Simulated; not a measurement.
**Si63 defect cell: relaxing the atoms and nudged elastic band**

Aim: for Si63 defect cell, 3 runs in a chain (relaxing the atoms and nudged elastic band).

Program: an electronic-structure code. Level of theory: DFT r2SCAN, scalar-relativistic, plane waves, PAW. These are calculated values, not measurements.

### 1 The starting structure

The structure is triclinic, space group P1 (No. 1). Conventional cell: a = 10.862 Å, b = 10.862 Å, c = 10.862 Å, α = 90.00°, β = 90.00°, γ = 90.00°. Si (site symmetry 1) has 4 Si at 2.32 to 2.41 Å as nearest neighbours. Around Si (site symmetry 1) lie 4 Si at 2.32 to 2.39 Å. Si (site symmetry 1) has 4 Si at 2.34 to 2.38 Å as nearest neighbours. Around Si (site symmetry 1) lie 4 Si at 2.33 to 2.38 Å. Si (site symmetry 1) is surrounded by 4 Si at 2.32 to 2.40 Å. Si (site symmetry 1) is surrounded by 4 Si at 2.32 to 2.38 Å. Si (site symmetry 1) is surrounded by 4 Si at 2.32 to 2.37 Å. Si (site symmetry 1) has 4 Si at 2.33 to 2.40 Å as nearest neighbours. Only part of the 63 independent sites is listed.

Coordinates:

```xyz
63
Lattice="10.8620 0.0000 0.0000 0.0000 10.8620 0.0000 0.0000 0.0000 10.8620" Properties=species:S:1:pos:R:3 pbc="T T T"
Si    0.0088   -0.0066    0.0486
Si   -0.0050    0.0022    5.4626
Si   -0.0182    5.4192    0.0038
Si   -0.0066    5.4071    5.4269
Si    5.4238    0.0121   -0.0333
Si    5.4170    0.0230    5.4681
Si    5.4008    5.4439   -0.0196
Si   -0.0171    2.6981    2.7070
Si    0.0199    2.7297    8.1477
Si   -0.0073    8.1466    2.7134
Si    0.0159    8.1339    8.1464
Si    5.4290    2.7145    2.7205
Si    5.4350    2.7422    8.1448
Si    5.4622    8.1404    2.7059
Si    5.4330    8.1536    8.1519
Si    2.7413    0.0228    2.7254
Si    2.7088   -0.0020    8.1748
Si    2.7199    5.4048    2.7017
Si    2.7039    5.4540    8.1444
Si    8.1917    0.0131    2.7180
Si    8.1378    0.0194    8.1417
Si    8.1300    5.4424    2.7158
Si    8.1703    5.4295    8.0893
Si    2.7313    2.6779    0.0308
Si    2.7519    2.7070    5.4077
Si    2.6876    8.1640   -0.0040
Si    2.7035    8.1416    5.4728
Si    8.1534    2.7304    0.0155
Si    8.1669    2.7367    5.4168
Si    8.1422    8.1313   -0.0142
Si    8.1693    8.1365    5.4294
Si    1.3439    1.3459    1.3735
Si    1.3488    1.3481    6.7986
Si    1.3678    6.8046    1.3612
Si    1.3227    6.8014    6.7987
Si    6.8091    1.3408    1.4082
Si    6.7641    1.3723    6.7897
Si    6.7790    6.8051    1.3521
Si    6.7420    6.7654    6.7979
Si    1.4025    4.0436    4.0729
Si    1.3868    4.0854    9.4967
Si    1.3293    9.4686    4.0583
Si    1.3504    9.4593    9.4704
Si    6.7948    4.0651    4.0582
Si    6.7806    4.0570    9.5228
Si    6.8215    9.5457    4.0874
Si    6.8037    9.5335    9.5390
Si    4.1026    1.3820    4.0606
Si    4.0413    1.3753    9.5024
Si    4.0721    6.7710    4.0472
Si    4.1013    6.7981    9.4829
Si    9.5121    1.3639    4.0837
Si    9.5489    1.3571    9.4787
Si    9.5050    6.7758    4.0842
Si    9.5085    6.7957    9.4929
Si    4.0815    4.0630    1.3681
Si    4.0672    4.0509    6.7987
Si    4.0591    9.5331    1.3666
Si    4.0826    9.5063    6.7876
Si    9.4565    4.0977    1.3415
Si    9.5234    4.0605    6.7859
Si    9.4998    9.4835    1.3543
Si    9.5138    9.4960    6.7635
```

### 2 Relaxing the atoms: Si63 defect cell, no spin

input.yaml reads:

```yaml
crystal:
  lattice:
    - [10.862, 0.0, 0.0]
    - [0.0, 10.862, 0.0]
    - [0.0, 0.0, 10.862]
  atoms:
    - { symbol: Si, position: [0.000812424, -0.0006092251, 0.0044757341] }
    - { symbol: Si, position: [-0.0004641726, 0.0002018226, 0.5029137933] }
    - { symbol: Si, position: [-0.0016741528, 0.4989106303, 0.0003454304] }
    - { symbol: Si, position: [-0.0006073835, 0.4978037845, 0.4996227647] }
    - { symbol: Si, position: [0.4993392949, 0.0011111611, -0.0030653444] }
    - { symbol: Si, position: [0.4987107733, 0.002120035, 0.5034198693] }
    - { symbol: Si, position: [0.497217493, 0.5011873458, -0.0018055752] }
    - { symbol: Si, position: [-0.0015777079, 0.248394625, 0.249222044] }
    - { symbol: Si, position: [0.0018347263, 0.2513117681, 0.7501089012] }
    - { symbol: Si, position: [-0.0006689576, 0.7500060557, 0.2498049522] }
    - { symbol: Si, position: [0.0014602344, 0.7488370988, 0.7499885934] }
    - { symbol: Si, position: [0.4998139061, 0.249903686, 0.2504588799] }
    - { symbol: Si, position: [0.5003639479, 0.252457832, 0.7498400376] }
    - { symbol: Si, position: [0.5028752206, 0.7494368385, 0.249120362] }
    - { symbol: Si, position: [0.5001854874, 0.7506544623, 0.7504964323] }
    - { symbol: Si, position: [0.2523788683, 0.0020978512, 0.250910404] }
    - { symbol: Si, position: [0.2493807103, -0.0001852593, 0.7526024637] }
    - { symbol: Si, position: [0.2504073911, 0.4975864976, 0.2487303163] }
    - { symbol: Si, position: [0.2489366355, 0.5021215334, 0.7498026809] }
    - { symbol: Si, position: [0.7541614929, 0.0012090213, 0.2502298045] }
    - { symbol: Si, position: [0.7491977464, 0.0017900558, 0.749556783] }
    - { symbol: Si, position: [0.7484825567, 0.5010460923, 0.2500234917] }
    - { symbol: Si, position: [0.7521893956, 0.499864494, 0.7447345094] }
    - { symbol: Si, position: [0.2514534458, 0.2465425504, 0.0028332833] }
    - { symbol: Si, position: [0.2533536453, 0.249213715, 0.4978554559] }
    - { symbol: Si, position: [0.2474275934, 0.7516068028, -0.0003721565] }
    - { symbol: Si, position: [0.2488982509, 0.7495517958, 0.5038455435] }
    - { symbol: Si, position: [0.7506387762, 0.2513730933, 0.0014305056] }
    - { symbol: Si, position: [0.7518752, 0.2519542468, 0.4986918313] }
    - { symbol: Si, position: [0.7496037787, 0.7485992261, -0.0013094517] }
    - { symbol: Si, position: [0.7521018371, 0.7490761268, 0.4998542601] }
    - { symbol: Si, position: [0.1237243117, 0.1239073784, 0.126451368] }
    - { symbol: Si, position: [0.124179838, 0.124112281, 0.6259087786] }
    - { symbol: Si, position: [0.1259215381, 0.6264590731, 0.1253144254] }
    - { symbol: Si, position: [0.1217708693, 0.6261605533, 0.6259175644] }
    - { symbol: Si, position: [0.626874678, 0.123441413, 0.1296415165] }
    - { symbol: Si, position: [0.6227308302, 0.1263385256, 0.6250846165] }
    - { symbol: Si, position: [0.6241030517, 0.6265027294, 0.1244818079] }
    - { symbol: Si, position: [0.6206994627, 0.6228507117, 0.6258426774] }
    - { symbol: Si, position: [0.1291207248, 0.3722725848, 0.3749687989] }
    - { symbol: Si, position: [0.1276712089, 0.3761174191, 0.8743083763] }
    - { symbol: Si, position: [0.1223818366, 0.871720399, 0.3736228949] }
    - { symbol: Si, position: [0.1243216543, 0.8708587403, 0.8718814674] }
    - { symbol: Si, position: [0.6255591023, 0.37424693, 0.3736101444] }
    - { symbol: Si, position: [0.6242496425, 0.373503729, 0.8767078185] }
    - { symbol: Si, position: [0.6280196171, 0.87881811, 0.3763069377] }
    - { symbol: Si, position: [0.6263757183, 0.8776939707, 0.8782009737] }
    - { symbol: Si, position: [0.3776978547, 0.127232155, 0.3738314261] }
    - { symbol: Si, position: [0.3720545047, 0.1266150853, 0.874827228] }
    - { symbol: Si, position: [0.374897494, 0.623362326, 0.3726045821] }
    - { symbol: Si, position: [0.3775817835, 0.6258563819, 0.8730389751] }
    - { symbol: Si, position: [0.8757188743, 0.125562696, 0.3759608718] }
    - { symbol: Si, position: [0.8791120803, 0.1249361037, 0.8726438535] }
    - { symbol: Si, position: [0.8750672853, 0.6238098756, 0.3760100678] }
    - { symbol: Si, position: [0.8753876679, 0.6256380073, 0.8739558992] }
    - { symbol: Si, position: [0.3757616991, 0.3740604749, 0.1259524201] }
    - { symbol: Si, position: [0.3744457648, 0.3729406989, 0.6259179223] }
    - { symbol: Si, position: [0.3736998824, 0.8776585916, 0.1258156072] }
    - { symbol: Si, position: [0.375861177, 0.8751866043, 0.6248907163] }
    - { symbol: Si, position: [0.8706054175, 0.3772503601, 0.1235013589] }
    - { symbol: Si, position: [0.8767607473, 0.3738243223, 0.624736464] }
    - { symbol: Si, position: [0.8745872034, 0.8730878379, 0.1246838353] }
    - { symbol: Si, position: [0.8758770874, 0.8742373812, 0.6226724667] }
  symmetry: { detect: false }
scf:
  occupations: { method: fixed }
output:
  forces: true
  stress: false
  eigenvalues: true
kpoints:
  mp_grid: { grid: [2, 2, 2], shift: [0.5, 0.5, 0.5] }
hamiltonian:
  xc: r2scan
relax:
  f_tol: 0.012
  max_steps: 120
```

Launch:

```sh
dft run input.yaml --threads 8 --pin off --max-ram 18432MiB --backend cpu --events-out ev --progress --plain --runs-dir out
```

Standard output (excerpt; [...] marks lines left out):

```text
Warning: RAYON_NUM_THREADS=8 ignored (pool sized by the plan → 8); use --threads N
[...]
Pseudopotentials: kind: paw
Pseudopotential: Si, paw, valence charge 4, recommended cutoff 500 eV (meta_gga), Si.paw
Functional definition: r2SCAN
[...]
Crystal: 63 atoms, lattice volume = 1281.532 Å³
Basis set: ecut = 500 eV, 32531 PW (Γ), exchange–correlation on 320×320×320 points (64 copies of the dense FFT grid, shifted against one another)
Bands: 189, of which v1, the nominal top of the filled ones, is band 126 counted from 1 (125 counted from 0)
Symmetry: 1 space group operations
k-points: 4 of 8 (time reversal used)
[...]
    - { symbol: Si, position: [0.8739839388685707, 0.6250038118711233, 0.8738780724062536] }
    - { symbol: Si, position: [0.3753495454166044, 0.37519490660331034, 0.12549159348086053] }
    - { symbol: Si, position: [0.3827976115936296, 0.3826821347509819, 0.6175924063751358] }
    - { symbol: Si, position: [0.37518787697626543, 0.8738781914235368, 0.1262176436556108] }
    - { symbol: Si, position: [0.37531522320438276, 0.8745678620008601, 0.6249275125870691] }
    - { symbol: Si, position: [0.8740493179124837, 0.3750088421893664, 0.12619311480360354] }
    - { symbol: Si, position: [0.8747335081487622, 0.3751808332521563, 0.6249118629625577] }
    - { symbol: Si, position: [0.8751186572199788, 0.8749681881177365, 0.12511032939945066] }
    - { symbol: Si, position: [0.873987212437293, 0.8738325112529979, 0.6250394831786159] }
```

Run time: 2.7 min. Hardware: 8 threads of Intel Xeon Platinum 8488C (Sapphire Rapids), shared host; peak memory 6.7 GiB.

Step by step:

```
step  E - E(step 1) (eV/cell)  largest force component (eV/Å)
   1                   0.0000                          0.8363
   2                  -0.5290                          0.2740
   3                  -0.5569                          0.1425
   4                  -0.5665                          0.0469
   5                  -0.5692                          0.0039
   6                  -0.5692                          0.0039
```

Step 1 is the start.

[end of part 1 of 3]
